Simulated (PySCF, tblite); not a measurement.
# C₅H₁₂AlNSi: geometry, infrared bands and NMR shifts

What infrared bands and NMR shifts should C₅H₁₂AlNSi (`[SiH3]/C=C1/CC[NH][AlH][CH2]1`) show?

Computed with tblite 0.8.0 and PySCF 2.14.0, with density-fitted response routines of our own, on a single molecule in the gas phase. Atoms count from 0, in the outputs and in this text.

**1. The molecule as given**

20 atoms, charge 0, multiplicity 1; geometry from: force field or distance geometry start.

Bonds of the start (Å): Si0–C1 1.81, C1–C2 1.34, C2–C3 1.50, C3–C4 1.50, C4–N5 1.47, N5–Al6 1.92, Al6–C7 1.99, C7–C2 1.52, Si0–H8 1.47, Si0–H9 1.49, Si0–H10 1.48, C1–H11 1.09, C3–H12 1.10, C3–H13 1.11, C4–H14 1.09, C4–H15 1.12, N5–H16 1.07, Al6–H17 1.61, C7–H18 1.09, C7–H19 1.10.

**2. Relaxing the molecule with GFN2-xTB**

Job settings and geometry (Å):

```
{"job": {"kind": "relax", "xc": "GFN2-xTB", "basis": "xTB"}, "charge": 0, "multiplicity": 1}
Si    -3.034500    -0.393100    -0.166800
C     -1.357200    -1.057900    -0.307900
C     -0.272000    -0.276200    -0.347100
C      1.110700    -0.836800    -0.468300
C      1.941700    -0.715400     0.779900
N      2.580100     0.605600     0.927000
Al     1.424200     1.901800     0.117200
C     -0.407000     1.237500    -0.298200
H     -3.028300     1.021400    -0.573300
H     -4.012400    -1.125400    -1.024500
H     -3.572000    -0.435800     1.210400
H     -1.183000    -2.136500    -0.335900
H      1.111400    -1.865300    -0.847400
H      1.628900    -0.218400    -1.237600
H      1.427200    -1.020800     1.695600
H      2.804700    -1.419900     0.653900
H      2.487100     0.787400     1.977700
H      2.114200     2.810100    -1.019900
H     -1.058100     1.508800     0.534900
H     -0.710900     1.639600    -1.272900
```

On the command line:

```sh
> OMP_NUM_THREADS=1 python probes_run.py task.json out
```

The driver reads the jobs from task.json and runs them one after another.

**Question.** This job is followed by: GFN2-xTB harmonic vibrations, gas phase; GIAO PBE0/pcSseg-1 NMR shielding, non-relativistic, gas phase. What will the session give for the following? strongest single infrared mode (GFN2-xTB); zero-point energy (GFN2-xTB); ¹³C shifts against TMS (PBE0/pcSseg-1); ¹H shifts against TMS (PBE0/pcSseg-1, means over atoms taken as alike); ²⁹Si shifts against TMS (PBE0/pcSseg-1); ¹⁵N shifts against NH3 (PBE0/pcSseg-1); ²⁷Al shifts against AlH4- (PBE0/pcSseg-1).

**Answer**, as computed:

```
                                                              quantity                                         value
                             strongest single infrared mode (GFN2-xTB)                         1873 cm⁻¹, 558 km/mol
                                          zero-point energy (GFN2-xTB)                                 93.3 kcal/mol
                                ¹³C shifts against TMS (PBE0/pcSseg-1)            173.5, 105.4, 55.7, 49.6, 34.9 ppm
¹H shifts against TMS (PBE0/pcSseg-1, means over atoms taken as alike)  5.16, 4.62, 4.16, 3.47, 2.60, 2.33, 2.10 ppm
                               ²⁹Si shifts against TMS (PBE0/pcSseg-1)                                     -89.5 ppm
                                ¹⁵N shifts against NH3 (PBE0/pcSseg-1)                                      91.2 ppm
                             ²⁷Al shifts against AlH4- (PBE0/pcSseg-1)                                     137.7 ppm
```

Over 152 steps the energy fell by 1.198 eV; of the close pairs, N5–Al6 changed most, 1.916 to 1.785 Å. No mode is imaginary among the 54: a minimum at this level. The strongest single mode, at 1873 cm⁻¹, moves mainly H17. GFN2-xTB is a fitted tight-binding method: band positions and strengths are rough. Its intensities can rank the bands wrongly. H11 (hydrogen on an alkene CH) lies farthest downfield among hydrogen, at 5.16 ppm; a vinylic proton, deshielded by the sp2 carbon and the C=C anisotropy. At PBE0/pcSseg-1: The largest span, 276 ppm, is at C2, where the paramagnetic term is -249 ppm.

Wall-clock times with 20 atoms in the input: PBE0/pcSseg-1 NMR shielding in PySCF, 76 s, on one thread of Arm Neoverse N1. The hosts were shared with other jobs.
